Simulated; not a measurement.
# La3Al4As: a trial structure relaxed

Where does this trial cell of La3Al4As go when cell and atoms are let free?

Computed with an electronic-structure code (DFT PBE, scalar-relativistic, plane waves, PAW, unless a step's input says otherwise).

**1. Starting point**

It takes space group Pm-3m (No. 221, cubic). Conventional cell: a = 5.646 Å, b = 5.646 Å, c = 5.646 Å, α = 90.00°, β = 90.00°, γ = 90.00°. Around La (site symmetry 4/mmm) lie 6 Al at 2.82 Å. Around Al (site symmetry 4/mmm) lie 4 La at 2.82 Å and 2 As at 2.82 Å. Al (site symmetry m-3m) has 6 La at 2.82 Å as nearest neighbours. As (site symmetry m-3m) is surrounded by 6 Al at 2.82 Å.

Structure file:

```
CELL_PARAMETERS angstrom
5.64641 0.00000 0.00000
0.00000 5.64641 0.00000
0.00000 0.00000 5.64641
ATOMIC_POSITIONS crystal
La 0.00000 0.50000 0.50000
La 0.50000 0.00000 0.50000
La 0.50000 0.50000 0.00000
Al 0.50000 0.00000 0.00000
Al 0.00000 0.50000 0.00000
Al 0.00000 0.00000 0.50000
Al 0.50000 0.50000 0.50000
As 0.00000 0.00000 0.00000
```

A structure generator made this guess: random cell by space group and Wyckoff sites (Pm-3m, No. 221). The dimensions are guesses.

**2. Probe: one point on a coarse mesh**

input.yaml

```yaml
crystal:
  lattice:
    - [5.64640716, 0.0, 0.0]
    - [0.0, 5.64640716, 0.0]
    - [0.0, 0.0, 5.64640716]
  atoms:
    - { symbol: La, position: [0.0, 0.5, 0.5] }
    - { symbol: La, position: [0.5, 0.0, 0.5] }
    - { symbol: La, position: [0.5, 0.5, 0.0] }
    - { symbol: Al, position: [0.5, 0.0, 0.0] }
    - { symbol: Al, position: [0.0, 0.5, 0.0] }
    - { symbol: Al, position: [0.0, 0.0, 0.5] }
    - { symbol: Al, position: [0.5, 0.5, 0.5] }
    - { symbol: As, position: [0.0, 0.0, 0.0] }
basis:
  ecutwfc: 420
kpoints:
  mp_grid: { grid: [4, 4, 4] }
hamiltonian:
  xc: pbe
scf:
  occupations: { method: gaussian, width: 0.1 }
  lower_state_search: "off"
output:
  forces: true
  stress: true
  eigenvalues: true
```

Started as:

```sh
dft run input.yaml --threads 1 --pin off --max-ram 2048MiB --backend cpu --events-out ev --progress --plain --runs-dir out
```

The program printed, cut to the lines that bear on the results:

```text
Warning: RAYON_NUM_THREADS=1 ignored (pool sized by the plan → 1); use --threads N
[...]
Pseudopotentials: kind: paw
Pseudopotential: La, paw, valence charge 11, recommended cutoff 420 eV (normal), La.paw
Pseudopotential: Al, paw, valence charge 3, recommended cutoff 420 eV (normal), Al.paw
Pseudopotential: As, paw, valence charge 15, recommended cutoff 420 eV (normal), As.paw
Functional definition: PBE
[...]
Crystal: 8 atoms, lattice volume = 180.018 Å³
Basis set: ecut = 420 eV, 3575 PW (Γ), exchange–correlation on 80×80×80 points (8 copies of the dense FFT grid, shifted against one another)
Bands: 38, of which v1, the nominal top of the filled ones, is band 30 counted from 1 (29 counted from 0)
[...]
Entropy (-TS):   -0.082357 eV (-10.295 meV/atom)
Fermi energy:    10.820340 eV
[...]
--- Forces (eV/Å), atoms counted from 1 ---
  atom   1  La     0.00000000    -0.00000000     0.00000000
  atom   2  La     0.00000000    -0.00000000     0.00000000
  atom   3  La     0.00000000    -0.00000000    -0.00000000
  atom   4  Al    -0.00000000     0.00000000     0.00000000
  atom   5  Al     0.00000000     0.00000000    -0.00000000
  atom   6  Al     0.00000000     0.00000000     0.00000000
  atom   7  Al     0.00000000    -0.00000000    -0.00000000
  atom   8  As    -0.00000000     0.00000000     0.00000000
[...]
--- Stress (GPa, compression-positive) ---
       17.980263      -0.000000       0.000000
        0.000000      17.980263      -0.000000
       -0.000000       0.000000      17.980263
  P = ⅓ Tr σ = 17.9803 GPa (179.803 kbar)
--- Band table (eV; the first three rows and the last of 10) ---
[...]
```

Run time: 5.3 s. Hardware: 1 thread of Intel Xeon Platinum 8488C (Sapphire Rapids), shared host; peak memory 0.58 GiB.

From the probe: pressure 18.0 GPa, largest force 0.00 eV/Å, gap on this mesh none (metal). A cheap, loose relaxation comes first.

[end of part 1 of 3]
